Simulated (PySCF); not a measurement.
# TMS (C4H12Si): NMR shifts in solvents, part 2 of 2

PySCF 2.14.0. Atoms count from 0. Earlier steps stand in the parts before.

**8. Shielding tensors: PW91/pcSseg-1 in acetone**

Job settings and geometry (Å):

```
{"job": {"kind": "nmr", "xc": "PW91", "basis": "pcSseg-1", "solvent": "acetone", "pop": false}, "charge": 0, "multiplicity": 1}
C     -0.406572    -1.213421    -1.419378
Si    -0.001168    -0.000673    -0.001754
C      0.008130     1.785545    -0.675355
C     -1.319794    -0.154927     1.370252
C      1.716091    -0.415535     0.721562
H     -1.379676    -1.003559    -1.853159
H     -0.418731    -2.241638    -1.070248
H      0.327027    -1.147965    -2.217335
H      0.242457     2.501867     0.106393
H     -0.958122     2.057909    -1.089187
H      0.746490     1.907664    -1.462097
H     -2.312057     0.075313     0.994143
H     -1.350945    -1.160472     1.779082
H     -1.116988     0.525824     2.191677
H      1.746276    -1.426357     1.117085
H      2.493128    -0.336762    -0.032799
H      1.977455     0.259220     1.531210
```

With the program's defaults for keys left out, this is: GIAO PW91/pcSseg-1 NMR shielding, non-relativistic, IEF-PCM acetone.

What it wrote:

```text
coarse grid: 13408 points
cycle   1  E = -448.8271341645  dE = -2.040e-02  |g| = 8.465e-01  |ddm| = 3.518e+00
cycle   2  E = -448.5973897897  dE =  2.297e-01  |g| = 1.222e+00  |ddm| = 1.840e+00
cycle   3  E = -449.0144086752  dE = -4.170e-01  |g| = 2.660e-02  |ddm| = 1.201e+00
cycle   4  E = -449.0145602803  dE = -1.516e-04  |g| = 1.502e-02  |ddm| = 4.998e-02
cycle   5  E = -449.0146283525  dE = -6.807e-05  |g| = 9.802e-04  |ddm| = 2.040e-02
cycle   6  E = -449.0146284016  dE = -4.914e-08  |g| = 2.892e-04  |ddm| = 6.403e-04
final grid: 121224 points
cycle   7  E = -449.0558175766  dE = -3.056e-05  |g| = 1.154e-02  |ddm| = 2.727e-02
cycle   8  E = -449.0557754475  dE =  4.213e-05  |g| = 1.718e-02  |ddm| = 2.333e-02
cycle   9  E = -449.0558516332  dE = -7.619e-05  |g| = 4.058e-04  |ddm| = 1.413e-02
cycle  10  E = -449.0558516548  dE = -2.158e-08  |g| = 1.034e-04  |ddm| = 4.544e-04
cycle  11  E = -449.0558516576  dE = -2.822e-09  |g| = 2.654e-05  |ddm| = 1.649e-04
cycle  12  E = -449.0558516578  dE = -1.656e-10  |g| = 1.137e-05  |ddm| = 3.300e-05
converged SCF energy = -449.0558516578

GIAO shielding tensors (ppm)
atom      isotropic    diamagn.    paramagn.     s11        s22        s33       span
  0 C      182.378     253.484     -71.106    178.694    178.781    189.659     10.965
  1 Si     327.619     881.843    -554.224    327.293    327.601    327.964      0.670
  2 C      182.343     253.496     -71.153    178.630    178.745    189.654     11.024
  3 C      182.349     253.481     -71.133    178.661    178.711    189.673     11.012
  4 C      182.348     253.489     -71.141    178.622    178.749    189.672     11.049
  5 H       31.627      31.545       0.081     27.559     29.140     38.181     10.622
  6 H       31.625      31.542       0.082     27.555     29.133     38.187     10.632
  7 H       31.627      31.549       0.078     27.562     29.142     38.177     10.615
  8 H       31.631      31.566       0.066     27.566     29.147     38.181     10.614
  9 H       31.629      31.557       0.072     27.568     29.138     38.181     10.614
 10 H       31.632      31.562       0.070     27.569     29.145     38.183     10.615
 11 H       31.631      31.555       0.076     27.565     29.137     38.192     10.627
 12 H       31.628      31.553       0.075     27.563     29.135     38.186     10.623
 13 H       31.629      31.563       0.066     27.569     29.149     38.169     10.601
 14 H       31.630      31.560       0.070     27.570     29.137     38.184     10.615
 15 H       31.631      31.560       0.072     27.565     29.141     38.188     10.622
 16 H       31.633      31.569       0.064     27.570     29.150     38.178     10.608
```

Wall time 10 s (1 thread, shared host).

In short: δ C0 0.0, Si1 0.0, H5 0.00 ppm (means over like atoms).

**9. Nuclear shieldings: HF/pcSseg-1 in acetonitrile**

Settings changed since step 8:

```diff
@@ -1,2 +1,2 @@
-{"job": {"kind": "nmr", "xc": "PW91", "basis": "pcSseg-1", "solvent": "acetone", "pop": false}, "charge": 0, "multiplicity": 1}
+{"job": {"kind": "nmr", "xc": "HF", "basis": "pcSseg-1", "solvent": "acetonitrile", "pop": false}, "charge": 0, "multiplicity": 1}
 C     -0.406572    -1.213421    -1.419378
```

Method: GIAO HF/pcSseg-1 NMR shielding, non-relativistic, IEF-PCM acetonitrile.

What it wrote:

```text
final grid: 121224 points
cycle   1  E = -447.3438199708  dE =  3.438e-01  |g| = 3.427e-01  |ddm| = 3.248e+00
cycle   2  E = -447.3875760109  dE = -4.376e-02  |g| = 8.514e-02  |ddm| = 4.409e-01
cycle   3  E = -447.3909855794  dE = -3.410e-03  |g| = 1.334e-02  |ddm| = 1.595e-01
cycle   4  E = -447.3910454877  dE = -5.991e-05  |g| = 3.090e-03  |ddm| = 1.898e-02
cycle   5  E = -447.3910504174  dE = -4.930e-06  |g| = 7.633e-04  |ddm| = 6.621e-03
cycle   6  E = -447.3910507062  dE = -2.888e-07  |g| = 2.058e-04  |ddm| = 1.366e-03
cycle   7  E = -447.3910507322  dE = -2.599e-08  |g| = 2.520e-05  |ddm| = 5.259e-04
cycle   8  E = -447.3910507326  dE = -4.355e-10  |g| = 5.076e-06  |ddm| = 6.769e-05
converged SCF energy = -447.3910507326

GIAO shielding tensors (ppm)
atom      isotropic    diamagn.    paramagn.     s11        s22        s33       span
  0 C      194.279     255.052     -60.773    192.200    192.271    198.365      6.166
  1 Si     393.130     876.440    -483.309    392.839    393.094    393.458      0.619
  2 C      194.247     255.068     -60.821    192.144    192.235    198.361      6.217
  3 C      194.246     255.053     -60.806    192.159    192.205    198.375      6.215
  4 C      194.247     255.062     -60.816    192.133    192.232    198.375      6.241
  5 H       32.130      32.113       0.017     27.563     29.371     39.455     11.892
  6 H       32.127      32.109       0.018     27.558     29.364     39.460     11.902
  7 H       32.130      32.118       0.013     27.566     29.374     39.450     11.885
  8 H       32.135      32.135      -0.000     27.571     29.380     39.453     11.882
  9 H       32.132      32.124       0.008     27.571     29.369     39.456     11.884
 10 H       32.135      32.131       0.005     27.573     29.377     39.457     11.884
 11 H       32.135      32.124       0.011     27.570     29.370     39.465     11.896
 12 H       32.131      32.120       0.011     27.567     29.366     39.459     11.892
 13 H       32.133      32.133      -0.000     27.573     29.382     39.443     11.869
 14 H       32.133      32.128       0.005     27.573     29.368     39.458     11.885
 15 H       32.135      32.129       0.006     27.570     29.374     39.461     11.891
 16 H       32.136      32.139      -0.003     27.575     29.383     39.450     11.876
```

It took 5.8 s on 1 thread, shared host.

In short: δ C0 0.0, Si1 0.0, H5 0.00 ppm (means over like atoms).

**10. NMR shieldings: LDA/pcSseg-1 in acetonitrile**

Settings changed since step 9:

```diff
@@ -1,2 +1,2 @@
-{"job": {"kind": "nmr", "xc": "HF", "basis": "pcSseg-1", "solvent": "acetonitrile", "pop": false}, "charge": 0, "multiplicity": 1}
+{"job": {"kind": "nmr", "xc": "LDA", "basis": "pcSseg-1", "solvent": "acetonitrile", "pop": false}, "charge": 0, "multiplicity": 1}
 C     -0.406572    -1.213421    -1.419378
```

With the program's defaults for keys left out, this is: GIAO LDA/pcSseg-1 NMR shielding, non-relativistic, IEF-PCM acetonitrile.

What it wrote:

```text
coarse grid: 13408 points
cycle   1  E = -446.2153676005  dE = -1.659e-02  |g| = 8.770e-01  |ddm| = 3.517e+00
cycle   2  E = -445.9538984614  dE =  2.615e-01  |g| = 1.291e+00  |ddm| = 1.818e+00
cycle   3  E = -446.4128632843  dE = -4.590e-01  |g| = 2.874e-02  |ddm| = 1.197e+00
cycle   4  E = -446.4130846728  dE = -2.214e-04  |g| = 1.045e-02  |ddm| = 4.405e-02
cycle   5  E = -446.4131124063  dE = -2.773e-05  |g| = 1.106e-03  |ddm| = 1.426e-02
cycle   6  E = -446.4131127468  dE = -3.405e-07  |g| = 2.480e-04  |ddm| = 1.603e-03
final grid: 121224 points
cycle   7  E = -446.4561450335  dE = -3.216e-05  |g| = 5.593e-03  |ddm| = 2.070e-02
cycle   8  E = -446.4561343260  dE =  1.071e-05  |g| = 8.557e-03  |ddm| = 1.116e-02
cycle   9  E = -446.4561530434  dE = -1.872e-05  |g| = 2.869e-04  |ddm| = 6.803e-03
cycle  10  E = -446.4561530581  dE = -1.467e-08  |g| = 8.861e-05  |ddm| = 3.825e-04
cycle  11  E = -446.4561530600  dE = -1.884e-09  |g| = 2.310e-05  |ddm| = 1.204e-04
cycle  12  E = -446.4561530601  dE = -1.148e-10  |g| = 9.231e-06  |ddm| = 2.578e-05
converged SCF energy = -446.4561530601

GIAO shielding tensors (ppm)
atom      isotropic    diamagn.    paramagn.     s11        s22        s33       span
  0 C      184.361     254.582     -70.221    179.997    180.088    192.998     13.001
  1 Si     314.009     882.090    -568.081    313.662    313.993    314.372      0.710
  2 C      184.318     254.591     -70.273    179.921    180.046    192.987     13.067
  3 C      184.325     254.578     -70.253    179.954    180.012    193.009     13.054
  4 C      184.324     254.588     -70.264    179.915    180.048    193.008     13.093
  5 H       31.239      31.117       0.122     26.957     28.655     38.105     11.148
  6 H       31.237      31.113       0.124     26.952     28.649     38.110     11.158
  7 H       31.239      31.121       0.118     26.959     28.658     38.100     11.141
  8 H       31.244      31.137       0.107     26.965     28.663     38.103     11.139
  9 H       31.241      31.128       0.113     26.965     28.654     38.104     11.139
 10 H       31.245      31.133       0.112     26.967     28.661     38.106     11.139
 11 H       31.243      31.126       0.117     26.962     28.653     38.115     11.153
 12 H       31.241      31.124       0.117     26.961     28.651     38.109     11.148
 13 H       31.241      31.134       0.107     26.967     28.665     38.092     11.124
 14 H       31.242      31.131       0.111     26.967     28.653     38.107     11.140
 15 H       31.243      31.131       0.112     26.963     28.656     38.110     11.148
 16 H       31.245      31.140       0.105     26.968     28.666     38.101     11.132
```

Run time: 7.5 s. Hardware: 1 thread, shared host.

Key values: δ C0 0.0, Si1 0.0, H5 0.00 ppm (means over like atoms).

**11. Shielding tensors: PBE/pcSseg-1 in acetonitrile**

Settings changed since step 10:

```diff
@@ -1,2 +1,2 @@
-{"job": {"kind": "nmr", "xc": "LDA", "basis": "pcSseg-1", "solvent": "acetonitrile", "pop": false}, "charge": 0, "multiplicity": 1}
+{"job": {"kind": "nmr", "xc": "PBE", "basis": "pcSseg-1", "solvent": "acetonitrile", "pop": false}, "charge": 0, "multiplicity": 1}
 C     -0.406572    -1.213421    -1.419378
```

With the program's defaults for keys left out, this is: GIAO PBE/pcSseg-1 NMR shielding, non-relativistic, IEF-PCM acetonitrile.

What it wrote:

```text
coarse grid: 13408 points
cycle   1  E = -448.5435005435  dE = -2.446e-02  |g| = 8.375e-01  |ddm| = 3.514e+00
cycle   2  E = -448.3264687126  dE =  2.170e-01  |g| = 1.201e+00  |ddm| = 1.757e+00
cycle   3  E = -448.7260469781  dE = -3.996e-01  |g| = 2.531e-02  |ddm| = 1.136e+00
cycle   4  E = -448.7261893842  dE = -1.424e-04  |g| = 1.364e-02  |ddm| = 4.644e-02
cycle   5  E = -448.7262446974  dE = -5.531e-05  |g| = 7.542e-04  |ddm| = 1.831e-02
cycle   6  E = -448.7262447295  dE = -3.213e-08  |g| = 2.842e-04  |ddm| = 7.255e-04
final grid: 121224 points
cycle   7  E = -448.7660420658  dE = -1.807e-05  |g| = 1.489e-02  |ddm| = 2.891e-02
cycle   8  E = -448.7659729856  dE =  6.908e-05  |g| = 2.210e-02  |ddm| = 2.975e-02
cycle   9  E = -448.7660986516  dE = -1.257e-04  |g| = 5.707e-04  |ddm| = 1.780e-02
cycle  10  E = -448.7660986841  dE = -3.253e-08  |g| = 1.109e-04  |ddm| = 5.379e-04
cycle  11  E = -448.7660986875  dE = -3.403e-09  |g| = 2.758e-05  |ddm| = 1.767e-04
cycle  12  E = -448.7660986877  dE = -1.799e-10  |g| = 1.252e-05  |ddm| = 3.403e-05
converged SCF energy = -448.7660986877

GIAO shielding tensors (ppm)
atom      isotropic    diamagn.    paramagn.     s11        s22        s33       span
  0 C      183.568     253.785     -70.218    179.906    179.993    190.804     10.898
  1 Si     330.295     881.689    -551.394    329.969    330.276    330.638      0.669
  2 C      183.533     253.796     -70.263    179.842    179.956    190.800     10.958
  3 C      183.538     253.782     -70.244    179.873    179.922    190.819     10.945
  4 C      183.538     253.790     -70.253    179.835    179.960    190.818     10.983
  5 H       31.612      31.553       0.059     27.500     29.108     38.228     10.728
  6 H       31.610      31.550       0.060     27.496     29.102     38.233     10.738
  7 H       31.612      31.557       0.055     27.503     29.111     38.224     10.721
  8 H       31.617      31.574       0.044     27.508     29.116     38.227     10.720
  9 H       31.615      31.564       0.050     27.509     29.107     38.228     10.719
 10 H       31.618      31.570       0.048     27.510     29.113     38.230     10.720
 11 H       31.617      31.562       0.054     27.506     29.106     38.238     10.733
 12 H       31.614      31.561       0.053     27.505     29.104     38.233     10.728
 13 H       31.615      31.571       0.044     27.510     29.118     38.216     10.706
 14 H       31.616      31.568       0.048     27.511     29.106     38.231     10.720
 15 H       31.617      31.567       0.050     27.506     29.109     38.234     10.728
 16 H       31.618      31.576       0.042     27.511     29.119     38.225     10.713
```

Run time: 10 s. Hardware: 1 thread, shared host.

Key values: δ C0 0.0, Si1 0.0, H5 0.00 ppm (means over like atoms).

**12. Run by run: NMR shifts**

Isotropic shieldings (ppm), means over like atoms, with basis size and wall time:

```csv
run,C0,H5,Si1,functions,time
HSE06/pcSseg-1 in acetone,187.1,31.69,346.2,152,15 s
revPBE/pcSseg-1 in acetone,183.6,31.74,336.2,152,10 s
OLYP/pcSseg-1 in acetone,184.1,31.72,344.3,152,10 s
HCTH407/pcSseg-1 in acetone,184.5,31.65,343.2,152,9.9 s
wB97X/pcSseg-1 in acetone,190.5,31.79,356.9,152,15 s
X3LYP/pcSseg-1 in acetone,183.0,31.79,335.0,152,12 s
PW91/pcSseg-1 in acetone,182.4,31.63,327.6,152,10 s
HF/pcSseg-1 in acetonitrile,194.3,32.13,393.1,152,5.8 s
LDA/pcSseg-1 in acetonitrile,184.3,31.24,314.0,152,7.5 s
PBE/pcSseg-1 in acetonitrile,183.5,31.62,330.3,152,10 s
```

**13. Summary of results**

This closing draws on all 2 parts.

```
                                                                            quantity                             value
shieldings of C, H, Si (HSE06/pcSseg-1, acetone, a mean where the table joins atoms)  C0 187.1, H5 31.7, Si1 346.2 ppm
                                                       range of the shielding of Si1                314.0 to 393.1 ppm
```

In words: Across the 10 runs the shielding of Si1 moves most, between 314.0 (LDA/pcSseg-1 in acetonitrile) and 393.1 ppm (HF/pcSseg-1 in acetonitrile).
